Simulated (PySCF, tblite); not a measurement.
# C₅H₈BrFGe: geometry, infrared bands and NMR shifts

What infrared bands and NMR shifts should C₅H₈BrFGe (`F[CH2][Ge@H]1[CH]=C(Br)C[CH2]1`) show?

The runs use tblite 0.8.0 and PySCF 2.14.0, with density-fitted response routines of our own; the level of theory stands in each step. All values are computed, except where a source is named. Atoms count from 0, in the outputs and in this text.

### Step 1. The molecule as given

16 atoms, charge 0, multiplicity 1; geometry from: force field or distance geometry start.

Bonds of the start (Å): F0–C1 1.38, C1–Ge2 1.93, Ge2–C3 1.90, C3–C4 1.34, C4–Br5 1.92, C4–C6 1.50, C6–C7 1.55, C7–Ge2 1.93, C1–H8 1.13, C1–H9 1.10, Ge2–H10 1.54, C3–H11 1.07, C6–H12 1.12, C6–H13 1.11, C7–H14 1.10, C7–H15 1.12.

### Step 2. Optimising the geometry with GFN2-xTB

Job settings and geometry (Å):

```
{"job": {"kind": "relax", "xc": "GFN2-xTB", "basis": "xTB"}, "charge": 0, "multiplicity": 1}
F      1.785600    -1.537900    -0.934500
C      2.303300    -0.421000    -0.314300
Ge     0.875500     0.716000     0.322700
C     -0.387500     1.042700    -1.065100
C     -1.525000     0.370900    -0.860900
Br    -2.945800     0.468300    -2.150600
C     -1.625900    -0.535200     0.328100
C     -0.452600    -0.281600     1.305700
H      2.927000    -0.752800     0.561800
H      2.938500     0.135800    -1.015300
H      1.328400     2.004700     1.044500
H     -0.201800     1.666200    -1.914500
H     -2.599700    -0.367300     0.859600
H     -1.591500    -1.591700    -0.024900
H     -0.031800    -1.233300     1.670600
H     -0.804300     0.325300     2.175800
```

Launch:

```bash
$ OMP_NUM_THREADS=1 python probes_run.py task.json out
```

One launch serves the whole session: the jobs run in the order shown.

What it wrote:

```text
step      E/eV     max force
  0    -693.06025    1.507
  1    -693.16972    0.735
  2    -693.21094    0.543
  3    -693.23833    0.469
  4    -693.28130    0.404
  5    -693.30169    0.345
  6    -693.31574    0.290
  7    -693.32453    0.251
  8    -693.33042    0.185
  9    -693.33385    0.141
 10    -693.33579    0.101
 11    -693.33686    0.083
 12    -693.33769    0.063
 13    -693.33831    0.051
 14    -693.33874    0.052
 15    -693.33904    0.049
 16    -693.33933    0.049
 17    -693.33964    0.043
 18    -693.33999    0.056
 19    -693.34031    0.056
 20    -693.34056    0.044
 21    -693.34073    0.043
 22    -693.34090    0.036
 23    -693.34110    0.045
 24    -693.34133    0.044
 25    -693.34156    0.045
 26    -693.34174    0.036
 27    -693.34186    0.031
 28    -693.34195    0.023
 29    -693.34202    0.027
 30    -693.34208    0.020
 31    -693.34213    0.020
 32    -693.34219    0.024
 33    -693.34227    0.033
 34    -693.34239    0.036
 35    -693.34252    0.028
 36    -693.34263    0.029
 37    -693.34272    0.027
 38    -693.34281    0.032
 39    -693.34292    0.030
 40    -693.34305    0.030
 41    -693.34319    0.030
 42    -693.34331    0.026
 43    -693.34341    0.025
 44    -693.34351    0.028
 45    -693.34358    0.020
 46    -693.34362    0.013
 47    -693.34364    0.013
 48    -693.34367    0.019
 49    -693.34371    0.026
 50    -693.34375    0.022
 51    -693.34378    0.015
 52    -693.34381    0.015
 53    -693.34384    0.017
 54    -693.34387    0.024
 55    -693.34391    0.022
 56    -693.34394    0.011
 57    -693.34395    0.010
 58    -693.34397    0.011
 59    -693.34399    0.015
 60    -693.34401    0.017
 61    -693.34404    0.015
 62    -693.34407    0.013
 63    -693.34411    0.018
 64    -693.34415    0.021
 65    -693.34421    0.022
 66    -693.34426    0.024
 67    -693.34432    0.021
 68    -693.34440    0.025
 69    -693.34450    0.037
 70    -693.34463    0.042
 71    -693.34472    0.029
 72    -693.34477    0.024
 73    -693.34481    0.023
 74    -693.34485    0.022
 75    -693.34490    0.027
 76    -693.34494    0.019
 77    -693.34495    0.010
 78    -693.34496    0.007
```

Relaxation path: (not every step is listed)

| step | energy from step 0 (eV) | largest force (eV/Å) |
| --- | --- | --- |
| 0 | 0.0000 | 1.5070 |
| 1 | -0.1095 | 0.7355 |
| 2 | -0.1507 | 0.5432 |
| 3 | -0.1781 | 0.4685 |
| 4 | -0.2210 | 0.4042 |
| 5 | -0.2414 | 0.3446 |
| 6 | -0.2555 | 0.2897 |
| 7 | -0.2643 | 0.2506 |
| 8 | -0.2702 | 0.1849 |
| 14 | -0.2785 | 0.0523 |
| 20 | -0.2803 | 0.0437 |
| 26 | -0.2815 | 0.0359 |
| 32 | -0.2819 | 0.0244 |
| 38 | -0.2826 | 0.0320 |
| 44 | -0.2833 | 0.0278 |
| 50 | -0.2835 | 0.0221 |
| 56 | -0.2837 | 0.0107 |
| 62 | -0.2838 | 0.0135 |
| 68 | -0.2841 | 0.0254 |
| 73 | -0.2846 | 0.0228 |
| 74 | -0.2846 | 0.0225 |
| 75 | -0.2847 | 0.0272 |
| 76 | -0.2847 | 0.0192 |
| 77 | -0.2847 | 0.0105 |
| 78 | -0.2847 | 0.0075 |

Close pairs (by a distance rule), those that changed most:

| bond | before (Å) | after (Å) | change (Å) |
| --- | --- | --- | --- |
| C1–Ge2 | 1.933 | 2.010 | +0.076 |
| Ge2–C7 | 1.930 | 1.992 | +0.062 |
| Ge2–C3 | 1.905 | 1.950 | +0.045 |
| C1–H8 | 1.125 | 1.092 | -0.034 |
| Ge2–H10 | 1.545 | 1.516 | -0.029 |
| C6–H12 | 1.122 | 1.093 | -0.029 |
| C7–H15 | 1.118 | 1.090 | -0.028 |
| C6–H13 | 1.114 | 1.094 | -0.020 |

The final coordinates are the input of the step that follows.

### Step 3. Infrared spectrum with GFN2-xTB

Job settings and geometry (Å):

```
{"job": {"kind": "ir", "xc": "GFN2-xTB", "basis": "xTB"}, "charge": 0, "multiplicity": 1}
F      1.803369    -1.583518    -0.775364
C      2.379594    -0.426164    -0.301835
Ge     0.878944     0.744130     0.343604
C     -0.412491     1.128932    -1.066051
C     -1.497406     0.398285    -0.856844
Br    -3.005694     0.435281    -2.029719
C     -1.611461    -0.553879     0.294882
C     -0.517817    -0.273540     1.334212
H      3.063572    -0.712244     0.499385
H      2.948180     0.010848    -1.124290
H      1.461803     1.964548     1.027420
H     -0.309929     1.789954    -1.909094
H     -2.608663    -0.487372     0.737245
H     -1.503396    -1.566821    -0.104333
H     -0.158520    -1.199415     1.777701
H     -0.917683     0.339919     2.141669
```

What it wrote:

```text
mode    cm-1     km/mol
  1      34.9      1.61
  2      51.1      4.25
  3      87.4      0.83
  4     124.5      1.13
  5     170.9      1.48
  6     210.8      4.18
  7     240.2      1.79
  8     274.3     21.84
  9     375.3     12.34
 10     413.3      8.22
 11     529.2     16.51
 12     537.6     18.73
 13     591.9     51.40
 14     635.9     34.49
 15     674.5    146.49
 16     703.1     58.68
 17     713.9     35.67
 18     769.0    104.73
 19     782.5     27.87
 20     917.1     12.09
 21     950.0     10.88
 22    1014.5     53.49
 23    1048.0      3.85
 24    1117.1      2.97
 25    1160.3      1.90
 26    1166.4     38.62
 27    1173.8     20.18
 28    1221.6     14.73
 29    1228.9      2.33
 30    1307.1     12.77
 31    1416.2      0.87
 32    1444.5      5.23
 33    1465.4      8.05
 34    1627.3    156.64
 35    1896.7    449.76
 36    2944.0      4.67
 37    2951.9     23.38
 38    2956.9     12.39
 39    2966.8     35.21
 40    2976.2     35.33
 41    3004.6     13.28
 42    3102.3     22.64
```

Which atoms move in the most intense modes:

| cm⁻¹ | km/mol | atoms |
| --- | --- | --- |
| 592 | 51.4 | C7 44 %, H10 16 % |
| 674 | 146.5 | H10 36 %, C3 22 % |
| 703 | 58.7 | H8 26 %, H9 24 %, C1 16 % |
| 769 | 104.7 | C4 21 %, H14 17 %, C7 17 %, C6 10 % |
| 1014 | 53.5 | C1 53 %, F0 42 % |
| 1166 | 38.6 | H11 48 %, C3 15 %, C4 15 %, H12 12 % |
| 1627 | 156.6 | C4 56 %, C3 39 % |
| 1897 | 449.8 | H10 99 % |

### Step 4. Nuclear shieldings: PBE0/pcSseg-1

Same as in step 3 but for these lines:

```diff
@@ -1,2 +1,2 @@
-{"job": {"kind": "ir", "xc": "GFN2-xTB", "basis": "xTB"}, "charge": 0, "multiplicity": 1}
+{"job": {"kind": "nmr", "xc": "PBE0", "basis": "pcSseg-1"}, "charge": 0, "multiplicity": 1}
 F      1.803369    -1.583518    -0.775364
```

Level: GIAO PBE0/pcSseg-1 NMR shielding, non-relativistic, gas phase.

What it wrote:

```text
coarse grid: 65728 points
cycle   1  E = -4944.7944355165  dE = -9.637e-01  |g| = 1.205e+00  |ddm| = 3.925e+00
cycle   2  E = -4944.7196164933  dE =  7.482e-02  |g| = 1.210e+00  |ddm| = 1.229e+00
cycle   3  E = -4944.8949190151  dE = -1.753e-01  |g| = 2.376e-01  |ddm| = 8.843e-01
cycle   4  E = -4944.9039952601  dE = -9.076e-03  |g| = 7.950e-02  |ddm| = 1.997e-01
cycle   5  E = -4944.9050242768  dE = -1.029e-03  |g| = 2.011e-02  |ddm| = 7.177e-02
cycle   6  E = -4944.9050997562  dE = -7.548e-05  |g| = 7.346e-03  |ddm| = 2.080e-02
cycle   7  E = -4944.9051112629  dE = -1.151e-05  |g| = 1.339e-03  |ddm| = 6.607e-03
cycle   8  E = -4944.9051115169  dE = -2.540e-07  |g| = 3.584e-04  |ddm| = 1.206e-03
final grid: 136736 points
cycle   9  E = -4944.9051488194  dE = -6.357e-08  |g| = 4.784e-04  |ddm| = 3.052e-03
cycle  10  E = -4944.9051487569  dE =  6.246e-08  |g| = 7.052e-04  |ddm| = 1.107e-03
cycle  11  E = -4944.9051488661  dE = -1.092e-07  |g| = 7.626e-05  |ddm| = 6.741e-04
cycle  12  E = -4944.9051488675  dE = -1.338e-09  |g| = 1.466e-05  |ddm| = 7.907e-05
cycle  13  E = -4944.9051488675  dE = -3.911e-11  |g| = 6.766e-06  |ddm| = 2.086e-05
converged SCF energy = -4944.9051488675

GIAO shielding tensors (ppm)
atom      isotropic    diamagn.    paramagn.     s11        s22        s33       span
  0 F      465.961     475.414      -9.453    407.468    490.043    500.373     92.905
  1 C      103.891     244.414    -140.523     53.282     86.011    172.381    119.100
  2 Ge    1364.859    2753.428   -1388.568   1263.557   1353.854   1477.167    213.610
  3 C       55.037     256.515    -201.478    -45.888     61.844    149.156    195.044
  4 C       22.539     255.264    -232.726    -81.718     60.371     88.963    170.681
  5 Br    1940.707    3121.060   -1180.352   1317.889   1657.208   2847.025   1529.136
  6 C      141.333     247.118    -105.785    109.801    142.400    171.798     61.997
  7 C      174.270     250.378     -76.108    154.090    174.565    194.157     40.067
  8 H       26.568      27.794      -1.226     21.484     26.531     31.690     10.206
  9 H       26.472      27.795      -1.324     21.511     26.437     31.467      9.956
 10 H       26.598      28.292      -1.694     20.244     20.766     38.785     18.541
 11 H       25.200      31.323      -6.124     22.406     24.607     28.586      6.180
 12 H       28.882      28.993      -0.111     22.135     30.477     34.034     11.898
 13 H       28.764      29.616      -0.853     23.960     29.160     33.171      9.212
 14 H       30.171      30.496      -0.325     25.312     27.423     37.778     12.466
 15 H       30.271      30.065       0.206     24.218     27.982     38.612     14.394
```

Run time: 61 s. Hardware: 1 thread of Arm Neoverse V1, shared host; peak memory 1 GiB.

The references, computed at this level on geometries of the same kind, shield at (ppm): ¹H TMS 31.72, ¹³C TMS 186.9, ¹⁹F CFCl3 170.9, ⁷³Ge GeMe4 1331, ⁷⁹Br HBr 2622. Their shielding less the atom's gives the shift. The references are single molecules in the gas phase, so shifts against H2O, NH3, PH3, H3PO4 or CFCl3 are not on the usual liquid scales and can be off by tens of ppm.

| atoms | environment | σ (ppm) | δ (ppm) |
| --- | --- | --- | --- |
| C4 | fully substituted alkene carbon | 22.5 | 164.4 |
| C3 | alkene CH | 55.0 | 131.9 |
| C1 | sp3 CH2 bonded to F and Ge | 103.9 | 83.0 |
| C6 | allylic sp3 CH2 | 141.3 | 45.6 |
| C7 | sp3 CH2 bonded to Ge | 174.3 | 12.7 |
| H11 | hydrogen on an alkene CH | 25.20 | 6.52 |
| H9 | hydrogen on an sp3 CH2 bonded to F and Ge | 26.47 | 5.25 |
| H8 | hydrogen on an sp3 CH2 bonded to F and Ge | 26.57 | 5.15 |
| H10 | hydrogen on a germanium bonded to 3 C, in a 5-membered ring | 26.60 | 5.12 |
| H13 | hydrogen on an allylic sp3 CH2 | 28.76 | 2.95 |
| H12 | hydrogen on an allylic sp3 CH2 | 28.88 | 2.84 |
| H14 | hydrogen on an sp3 CH2 bonded to Ge | 30.17 | 1.55 |
| H15 | hydrogen on an sp3 CH2 bonded to Ge | 30.27 | 1.45 |
| F0 | fluorine on an sp3 carbon | 466.0 | -295.0 |
| Ge2 | germanium bonded to 3 C, H, in a 5-membered ring | 1365 | -34 |
| Br5 | bromine bonded to C | 1941 | 681 |

The run also stored atomic charges by several schemes (e):

| atoms | Mulliken | IAO | Hirshfeld | ESP fit |
| --- | --- | --- | --- | --- |
| F0 | -0.34 | -0.32 | -0.12 | -0.20 |
| C1 | -0.09 | -0.20 | -0.06 | -0.10 |
| Ge2 | 0.68 | 0.76 | 0.37 | 0.47 |
| C3 | -0.30 | -0.42 | -0.16 | -0.29 |
| C4 | -0.21 | -0.03 | 0.01 | -0.12 |
| Br5 | -0.11 | -0.02 | -0.03 | -0.07 |
| C6 | -0.09 | -0.26 | -0.08 | 0.18 |
| C7 | -0.48 | -0.50 | -0.15 | -0.29 |

Mayer bond orders: F0–C1 0.84, C1–Ge2 0.91, Ge2–C3 0.87, C3–C4 1.78, C4–Br5 1.03, C4–C6 1.00, C6–C7 1.01, C7–Ge2 0.96.

Ring of atoms Ge2, C3, C4, C6, C7: NICS(0) -3.7, NICS(1) -3.3, NICS(1)zz -1.8 ppm (means of both faces).

### Step 5. Outcome

| quantity | value |
| --- | --- |
| strongest single infrared mode (GFN2-xTB) | 1897 cm⁻¹, 450 km/mol |
| zero-point energy (GFN2-xTB) | 70.0 kcal/mol |
| ¹³C shifts against TMS (PBE0/pcSseg-1) | 164.4, 131.9, 83.0, 45.6, 12.7 ppm |
| ¹H shifts against TMS (PBE0/pcSseg-1) | 6.52, 5.25, 5.15, 5.12, 2.95, 2.84, 1.55, 1.45 ppm |
| ¹⁹F shifts against CFCl3 (PBE0/pcSseg-1) | -295.0 ppm |
| ⁷³Ge shifts against GeMe4 (PBE0/pcSseg-1) | -34 ppm |
| ⁷⁹Br shifts against HBr (PBE0/pcSseg-1) | 681 ppm |

Relaxing lowered the energy by 0.285 eV in 78 steps; the close pair that moved most is C1–Ge2, from 1.933 to 2.010 Å. No mode is imaginary among the 42: a minimum at this level. The strongest single mode, at 1897 cm⁻¹, moves mainly H10. Unscaled tight-binding wavenumbers are off by several per cent, some by more. Its intensities can rank the bands wrongly. C4 stands next to heavy halogen, whose spin-orbit shielding this run leaves out, so the computed shift lies too far downfield, most of all for carbon beside Br or I. The most deshielded hydrogen is H11 (hydrogen on an alkene CH), at 6.52 ppm: a vinylic proton, deshielded by the sp2 carbon and the C=C anisotropy. At PBE0/pcSseg-1: The widest tensor belongs to Br5: span 1529 ppm, with a paramagnetic part of -1180 ppm. Spin-orbit coupling is left out, which matters for shieldings and couplings at and beside the heavy atoms.
